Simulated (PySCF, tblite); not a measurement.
# C8H14Ge: geometry, infrared bands and NMR shifts

Wanted: the infrared bands and NMR shifts of C8H14Ge (`C=CCC1=C[C@@H](C)[GeH2][CH2]1`), by calculation.

Computed with tblite 0.8.0 and PySCF 2.14.0, with density-fitted response routines of our own, on a single molecule in the gas phase. Atoms are numbered from 0 throughout.

**1. The starting structure**

23 atoms, charge 0, multiplicity 1; geometry from: force field or distance geometry start.

Bonds of the start (Å): C0–C1 1.33, C1–C2 1.47, C2–C3 1.55, C3–C4 1.28, C4–C5 1.47, C5–C6 1.48, C5–Ge7 1.96, Ge7–C8 1.94, C8–C3 1.48, C0–H9 1.09, C0–H10 1.08, C1–H11 1.10, C2–H12 1.10, C2–H13 1.09, C4–H14 1.14, C5–H15 1.13, C6–H16 1.10, C6–H17 1.11, C6–H18 1.13, Ge7–H19 1.54, Ge7–H20 1.55, C8–H21 1.11, C8–H22 1.10.

**2. Optimising the geometry with GFN2-xTB**

What the job is given:

```
{"job": {"kind": "relax", "xc": "GFN2-xTB", "basis": "xTB"}, "charge": 0, "multiplicity": 1}
C      3.644800    -0.417000     0.045900
C      2.551700    -0.372300     0.807600
C      1.696000     0.822100     0.739900
C      0.302400     0.333200     0.282500
C     -0.758600     0.477400     0.983700
C     -2.057500    -0.020300     0.498400
C     -2.951100     0.969300    -0.146000
Ge    -1.402500    -1.395200    -0.740900
C      0.229500    -0.377600    -1.019200
H      3.832300     0.434800    -0.604600
H      4.312300    -1.262600     0.053000
H      2.272100    -1.175800     1.501400
H      1.576000     1.208000     1.765300
H      2.105700     1.535200     0.025000
H     -0.745900     1.019000     1.986200
H     -2.553700    -0.526000     1.379400
H     -2.695800     1.211300    -1.187900
H     -3.079800     1.915400     0.410500
H     -3.984100     0.514000    -0.161400
H     -1.178400    -2.738300    -0.023400
H     -2.273800    -1.490000    -2.015800
H      0.048200     0.373300    -1.823000
H      1.105300    -1.010900    -1.200700
```

Started as:

```sh
> OMP_NUM_THREADS=1 python probes_run.py task.json out
```

The driver reads the jobs from task.json and runs them one after another.

The log of the run:

```text
step      E/eV     max force
  0    -710.26375    4.038
  1    -710.51009    3.139
  2    -710.63015    0.525
  3    -710.66541    0.675
  4    -710.71626    0.831
  5    -710.74483    0.508
  6    -710.76440    0.262
  7    -710.78055    0.305
  8    -710.79011    0.263
  9    -710.79831    0.235
 10    -710.80454    0.172
 11    -710.81014    0.173
 12    -710.81498    0.149
 13    -710.81922    0.128
 14    -710.82250    0.146
 15    -710.82484    0.140
 16    -710.82672    0.111
 17    -710.82844    0.098
 18    -710.82990    0.085
 19    -710.83112    0.089
 20    -710.83226    0.085
 21    -710.83352    0.092
 22    -710.83500    0.084
 23    -710.83659    0.100
 24    -710.83811    0.083
 25    -710.83948    0.092
 26    -710.84092    0.087
 27    -710.84270    0.111
 28    -710.84500    0.132
 29    -710.84771    0.133
 30    -710.85051    0.134
 31    -710.85319    0.137
 32    -710.85572    0.117
 33    -710.85813    0.132
 34    -710.86035    0.122
 35    -710.86227    0.124
 36    -710.86377    0.121
 37    -710.86497    0.084
 38    -710.86590    0.092
 39    -710.86652    0.094
 40    -710.86722    0.052
 41    -710.86776    0.044
 42    -710.86806    0.052
 43    -710.86839    0.043
 44    -710.86863    0.034
 45    -710.86884    0.034
 46    -710.86903    0.036
 47    -710.86925    0.036
 48    -710.86949    0.039
 49    -710.86973    0.036
 50    -710.87000    0.045
 51    -710.87035    0.046
 52    -710.87081    0.055
 53    -710.87136    0.066
 54    -710.87193    0.075
 55    -710.87247    0.066
 56    -710.87306    0.063
 57    -710.87368    0.063
 58    -710.87422    0.051
 59    -710.87460    0.048
 60    -710.87489    0.043
 61    -710.87519    0.036
 62    -710.87554    0.046
 63    -710.87589    0.036
 64    -710.87623    0.038
 65    -710.87660    0.040
 66    -710.87701    0.054
 67    -710.87742    0.057
 68    -710.87780    0.047
 69    -710.87820    0.058
 70    -710.87872    0.060
 71    -710.87936    0.069
 72    -710.88002    0.070
 73    -710.88053    0.050
 74    -710.88094    0.051
 75    -710.88137    0.044
 76    -710.88190    0.061
 77    -710.88247    0.060
 78    -710.88296    0.065
 79    -710.88353    0.062
 80    -710.88410    0.046
 81    -710.88466    0.042
 82    -710.88498    0.038
 83    -710.88527    0.033
 84    -710.88549    0.030
 85    -710.88573    0.032
 86    -710.88595    0.030
 87    -710.88616    0.031
 88    -710.88637    0.029
 89    -710.88660    0.034
 90    -710.88683    0.033
 91    -710.88703    0.028
 92    -710.88716    0.024
 93    -710.88725    0.027
 94    -710.88734    0.025
 95    -710.88744    0.017
 96    -710.88750    0.017
 97    -710.88756    0.017
 98    -710.88761    0.019
 99    -710.88766    0.018
100    -710.88772    0.016
101    -710.88778    0.019
102    -710.88784    0.020
103    -710.88792    0.020
104    -710.88802    0.024
105    -710.88814    0.029
106    -710.88828    0.027
107    -710.88842    0.020
108    -710.88855    0.018
109    -710.88863    0.016
110    -710.88869    0.014
111    -710.88875    0.014
112    -710.88881    0.015
113    -710.88889    0.015
114    -710.88896    0.018
115    -710.88903    0.019
116    -710.88910    0.020
117    -710.88918    0.019
118    -710.88925    0.017
119    -710.88929    0.016
120    -710.88933    0.013
121    -710.88936    0.013
122    -710.88940    0.012
123    -710.88943    0.012
124    -710.88946    0.009
```

The steps of the relaxation: (not every step is listed)

```
step  energy from step 0 (eV)  largest force (eV/Å)
   0                   0.0000                4.0378
   1                  -0.2463                3.1392
   2                  -0.3664                0.5247
   3                  -0.4017                0.6748
   4                  -0.4525                0.8314
   5                  -0.4811                0.5077
   6                  -0.5007                0.2618
   7                  -0.5168                0.3047
   8                  -0.5264                0.2630
  19                  -0.5674                0.0886
  30                  -0.5868                0.1336
  41                  -0.6040                0.0437
  52                  -0.6071                0.0553
  63                  -0.6121                0.0364
  74                  -0.6172                0.0506
  85                  -0.6220                0.0322
  96                  -0.6238                0.0172
 107                  -0.6247                0.0205
 118                  -0.6255                0.0166
 119                  -0.6255                0.0156
 120                  -0.6256                0.0131
 121                  -0.6256                0.0129
 122                  -0.6257                0.0121
 123                  -0.6257                0.0116
 124                  -0.6257                0.0094
```

Distances of close pairs at the start and the end, largest changes first:

```
   bond  before (Å)  after (Å)  change (Å)
 C4–H14       1.140      1.082      -0.057
  C5–C6       1.481      1.528      +0.047
  C3–C4       1.280      1.326      +0.046
Ge7–H20       1.547      1.506      -0.041
  C2–C3       1.546      1.505      -0.041
 C6–H18       1.129      1.089      -0.040
 C5–H15       1.131      1.094      -0.036
 Ge7–C8       1.943      1.979      +0.036
```

The next job starts from the end point, and lists it.

**3. Infrared spectrum with GFN2-xTB**

What the job is given:

```
{"job": {"kind": "ir", "xc": "GFN2-xTB", "basis": "xTB"}, "charge": 0, "multiplicity": 1}
C      3.766290    -0.427190     0.248134
C      2.654144    -0.145061     0.899607
C      1.673377     0.910990     0.487894
C      0.337727     0.292990     0.171571
C     -0.753197     0.491834     0.898261
C     -2.067945    -0.137474     0.535175
C     -3.100073     0.930896     0.177743
Ge    -1.567548    -1.310686    -1.000534
C      0.283725    -0.611486    -1.030671
H      4.057436     0.113277    -0.638591
H      4.439493    -1.202288     0.573717
H      2.379044    -0.703624     1.785487
H      1.555210     1.630619     1.302578
H      2.052006     1.438330    -0.391823
H     -0.741841     1.143074     1.762769
H     -2.442062    -0.705548     1.392200
H     -2.759400     1.510680    -0.678878
H     -3.257167     1.613283     1.012680
H     -4.053622     0.470322    -0.075682
H     -1.660416    -2.791382    -0.735105
H     -2.355870    -1.052274    -2.257503
H      0.510576    -0.043871    -1.935257
H      1.045363    -1.388425    -0.947817
```

The log of the run:

```text
mode    cm-1     km/mol
  1      30.9      0.33
  2      37.7      0.28
  3      61.2      0.20
  4     108.2      0.31
  5     201.0      0.29
  6     211.6      0.12
  7     219.0      0.07
  8     286.2      2.76
  9     313.7      8.83
 10     388.5     15.99
 11     410.8     15.02
 12     446.3      4.72
 13     468.9     16.91
 14     516.6      5.68
 15     542.4      6.46
 16     592.5     82.30
 17     627.0     80.87
 18     641.8      4.39
 19     708.6     45.62
 20     772.1     48.39
 21     836.2     23.12
 22     839.5    210.44
 23     875.1     10.44
 24     894.2     16.43
 25     910.0      3.66
 26     940.6      1.08
 27     983.0     16.08
 28    1002.5      7.00
 29    1024.4     15.75
 30    1067.7     11.11
 31    1079.1      4.86
 32    1091.3      1.79
 33    1107.3      4.94
 34    1136.5      4.08
 35    1181.3      2.69
 36    1198.3     11.77
 37    1223.1     22.75
 38    1264.9      1.75
 39    1274.7      2.19
 40    1299.2      4.44
 41    1306.7      6.09
 42    1407.3      0.79
 43    1416.4      3.94
 44    1443.4      3.86
 45    1462.7      1.36
 46    1495.0      1.58
 47    1501.4      3.49
 48    1712.0     22.22
 49    1727.0      7.30
 50    1924.3    305.63
 51    1997.8    540.13
 52    2913.0     53.78
 53    2941.2     29.46
 54    2954.4     31.93
 55    2961.6     35.44
 56    2967.4     33.19
 57    3001.6     48.57
 58    3008.5     45.87
 59    3014.8     26.30
 60    3046.5     73.22
 61    3052.3     38.84
 62    3092.8     28.25
 63    3119.6     57.47
```

The strongest bands and the atoms that carry them (share of the mass-weighted mode):

```
cm⁻¹  km/mol                        atoms
 592    82.3  H20 58 %, C5 15 %, H19 14 %
 627    80.9   H19 26 %, C5 22 %, C1 11 %
 840   210.4           H20 45 %, H19 41 %
1924   305.6           H19 55 %, H20 44 %
1998   540.1           H20 55 %, H19 43 %
2913    53.8                     H15 93 %
3046    73.2                     H14 92 %
3120    57.5            H10 68 %, H9 20 %
```

**4. NMR shieldings: PBE0/pcSseg-1**

Settings changed since step 3:

```diff
@@ -1,2 +1,2 @@
-{"job": {"kind": "ir", "xc": "GFN2-xTB", "basis": "xTB"}, "charge": 0, "multiplicity": 1}
+{"job": {"kind": "nmr", "xc": "PBE0", "basis": "pcSseg-1"}, "charge": 0, "multiplicity": 1}
 C      3.766290    -0.427190     0.248134
```

Level: GIAO PBE0/pcSseg-1 NMR shielding, non-relativistic, gas phase.

The log of the run:

```text
coarse grid: 83464 points
cycle   1  E = -2389.2326208379  dE =  3.831e-01  |g| = 9.526e-01  |ddm| = 4.411e+00
cycle   2  E = -2389.1964900690  dE =  3.613e-02  |g| = 9.936e-01  |ddm| = 1.206e+00
cycle   3  E = -2389.3307494590  dE = -1.343e-01  |g| = 1.058e-01  |ddm| = 7.727e-01
cycle   4  E = -2389.3327785435  dE = -2.029e-03  |g| = 4.513e-02  |ddm| = 1.394e-01
cycle   5  E = -2389.3332793732  dE = -5.008e-04  |g| = 9.674e-03  |ddm| = 4.930e-02
cycle   6  E = -2389.3332990878  dE = -1.971e-05  |g| = 4.093e-03  |ddm| = 1.297e-02
cycle   7  E = -2389.3333030683  dE = -3.981e-06  |g| = 9.736e-04  |ddm| = 4.332e-03
final grid: 177912 points
cycle   8  E = -2389.3332474513  dE =  2.473e-07  |g| = 1.567e-03  |ddm| = 4.414e-03
cycle   9  E = -2389.3332459365  dE =  1.515e-06  |g| = 2.909e-03  |ddm| = 4.129e-03
cycle  10  E = -2389.3332480672  dE = -2.131e-06  |g| = 1.968e-04  |ddm| = 2.640e-03
cycle  11  E = -2389.3332480761  dE = -8.808e-09  |g| = 3.156e-05  |ddm| = 2.445e-04
cycle  12  E = -2389.3332480762  dE = -1.637e-10  |g| = 3.954e-06  |ddm| = 3.374e-05
converged SCF energy = -2389.3332480762

GIAO shielding tensors (ppm)
atom      isotropic    diamagn.    paramagn.     s11        s22        s33       span
  0 C       63.802     252.373    -188.570    -49.099     83.620    156.886    205.985
  1 C       38.728     256.506    -217.778    -82.221     46.358    152.048    234.268
  2 C      138.918     245.017    -106.099    121.423    141.896    153.434     32.011
  3 C       38.886     263.418    -224.532    -66.746     51.762    131.641    198.387
  4 C       45.220     256.275    -211.054    -48.772     68.346    116.087    164.859
  5 C      154.439     251.934     -97.495    135.657    152.515    175.145     39.488
  6 C      164.206     245.634     -81.428    152.329    156.783    183.506     31.178
  7 Ge    1439.707    2755.505   -1315.797   1314.449   1430.697   1573.975    259.526
  8 C      168.052     250.742     -82.691    147.558    162.439    194.158     46.601
  9 H       26.266      30.650      -4.384     22.428     25.863     30.507      8.078
 10 H       26.386      27.840      -1.454     23.113     25.519     30.526      7.413
 11 H       25.813      31.829      -6.016     22.441     25.655     29.343      6.902
 12 H       28.405      31.610      -3.205     24.125     28.541     32.550      8.425
 13 H       29.065      32.213      -3.149     26.203     28.003     32.987      6.784
 14 H       25.868      35.780      -9.913     23.594     25.677     28.331      4.738
 15 H       29.298      32.506      -3.209     25.506     26.602     35.784     10.279
 16 H       30.726      30.189       0.536     26.350     30.022     35.805      9.456
 17 H       30.239      28.986       1.253     25.413     27.687     37.618     12.205
 18 H       30.306      28.382       1.924     25.133     28.083     37.702     12.570
 19 H       27.403      30.019      -2.616     20.973     21.783     39.453     18.480
 20 H       27.672      30.211      -2.539     21.409     22.374     39.234     17.825
 21 H       30.145      32.066      -1.922     24.647     28.760     37.027     12.380
 22 H       29.645      32.450      -2.805     23.157     29.284     36.495     13.338
```

Run time: 3.3 min. Hardware: 1 thread of Intel Xeon at 2.50GHz, shared host; peak memory 1.2 GiB.

The references, computed at this level on geometries of the same kind, shield at (ppm): ¹H TMS 31.72, ¹³C TMS 186.9, ⁷³Ge GeMe4 1331. Their shielding less the atom's gives the shift. The references are single molecules in the gas phase. Atoms listed in one row are averaged.

```
        atoms                                                  environment  σ (ppm)  δ (ppm)
           C1                                                    alkene CH     38.7    148.2
           C3                              fully substituted alkene carbon     38.9    148.0
           C4                                                    alkene CH     45.2    141.7
           C0                                         terminal =CH2 carbon     63.8    123.1
           C2                                              allylic sp3 CH2    138.9     48.0
           C5                                  allylic sp3 CH bonded to Ge    154.4     32.5
           C6                                                methyl carbon    164.2     22.7
           C8                                 allylic sp3 CH2 bonded to Ge    168.1     18.9
          H11                                     hydrogen on an alkene CH    25.81     5.90
          H14                                     hydrogen on an alkene CH    25.87     5.85
           H9                           hydrogen on a terminal =CH2 carbon    26.27     5.45
          H10                           hydrogen on a terminal =CH2 carbon    26.39     5.33
          H19  hydrogen on a germanium bonded to 2 C, in a 5-membered ring    27.40     4.31
          H20  hydrogen on a germanium bonded to 2 C, in a 5-membered ring    27.67     4.04
          H12                               hydrogen on an allylic sp3 CH2    28.41     3.31
          H13                               hydrogen on an allylic sp3 CH2    29.06     2.65
          H15                   hydrogen on an allylic sp3 CH bonded to Ge    29.30     2.42
          H22                  hydrogen on an allylic sp3 CH2 bonded to Ge    29.65     2.07
          H21                  hydrogen on an allylic sp3 CH2 bonded to Ge    30.14     1.57
H16, H17, H18                                  hydrogen on a methyl carbon    30.42     1.29
          Ge7           germanium bonded to 2 C, 2 H, in a 5-membered ring     1440     -109
```

The run also stored atomic charges by several schemes (e):

```
atoms  Mulliken    IAO  Hirshfeld  ESP fit
   C0     -0.14  -0.33      -0.11    -0.52
   C1     -0.23  -0.12      -0.03     0.05
   C2     -0.05  -0.26      -0.07    -0.44
   C3     -0.35   0.01       0.00     0.20
   C4     -0.01  -0.18      -0.06    -0.47
   C5     -0.51  -0.33      -0.10     0.30
   C6     -0.20  -0.41      -0.12    -0.51
  Ge7      0.50   0.61       0.34     0.12
   C8     -0.37  -0.51      -0.16    -0.19
```

Mayer bond orders: C0–C1 1.97, C1–C2 1.02, C2–C3 1.05, C3–C4 1.85, C4–C5 0.98, C5–C6 1.00, C5–Ge7 0.90, Ge7–C8 0.94, C8–C3 1.00.

Ring of atoms C3, C4, C5, Ge7, C8: NICS(0) -2.9, NICS(1) -3.1, NICS(1)zz -0.6 ppm (means of both faces).

**5. Results**

| quantity | value |
| --- | --- |
| strongest single infrared mode (GFN2-xTB) | 1998 cm⁻¹, 540 km/mol |
| zero-point energy (GFN2-xTB) | 117.6 kcal/mol |
| ¹³C shifts against TMS (PBE0/pcSseg-1) | 148.2, 148.0, 141.7, 123.1, 48.0, 32.5, 22.7, 18.9 ppm |
| ¹H shifts against TMS (PBE0/pcSseg-1, means over atoms taken as alike) | 5.90, 5.85, 5.45, 5.33, 4.31, 4.04, 3.31, 2.65, 2.42, 2.07, 1.57, 1.29 ppm |
| ⁷³Ge shifts against GeMe4 (PBE0/pcSseg-1) | -109 ppm |

What this shows: Relaxing lowered the energy by 0.626 eV in 124 steps; the close pair that moved most is C4–H14, from 1.140 to 1.082 Å. All 63 modes are real, so the xTB geometry is a minimum. The strongest single mode, at 1998 cm⁻¹, moves mainly H20 and H19. Unscaled tight-binding wavenumbers are off by several per cent, some by more. Its intensities can rank the bands wrongly. At PBE0/pcSseg-1: Shielding is most anisotropic at Ge7 (span 260 ppm, paramagnetic term -1316 ppm). Spin-orbit coupling is left out, which matters for shieldings and couplings at and beside the heavy atoms.
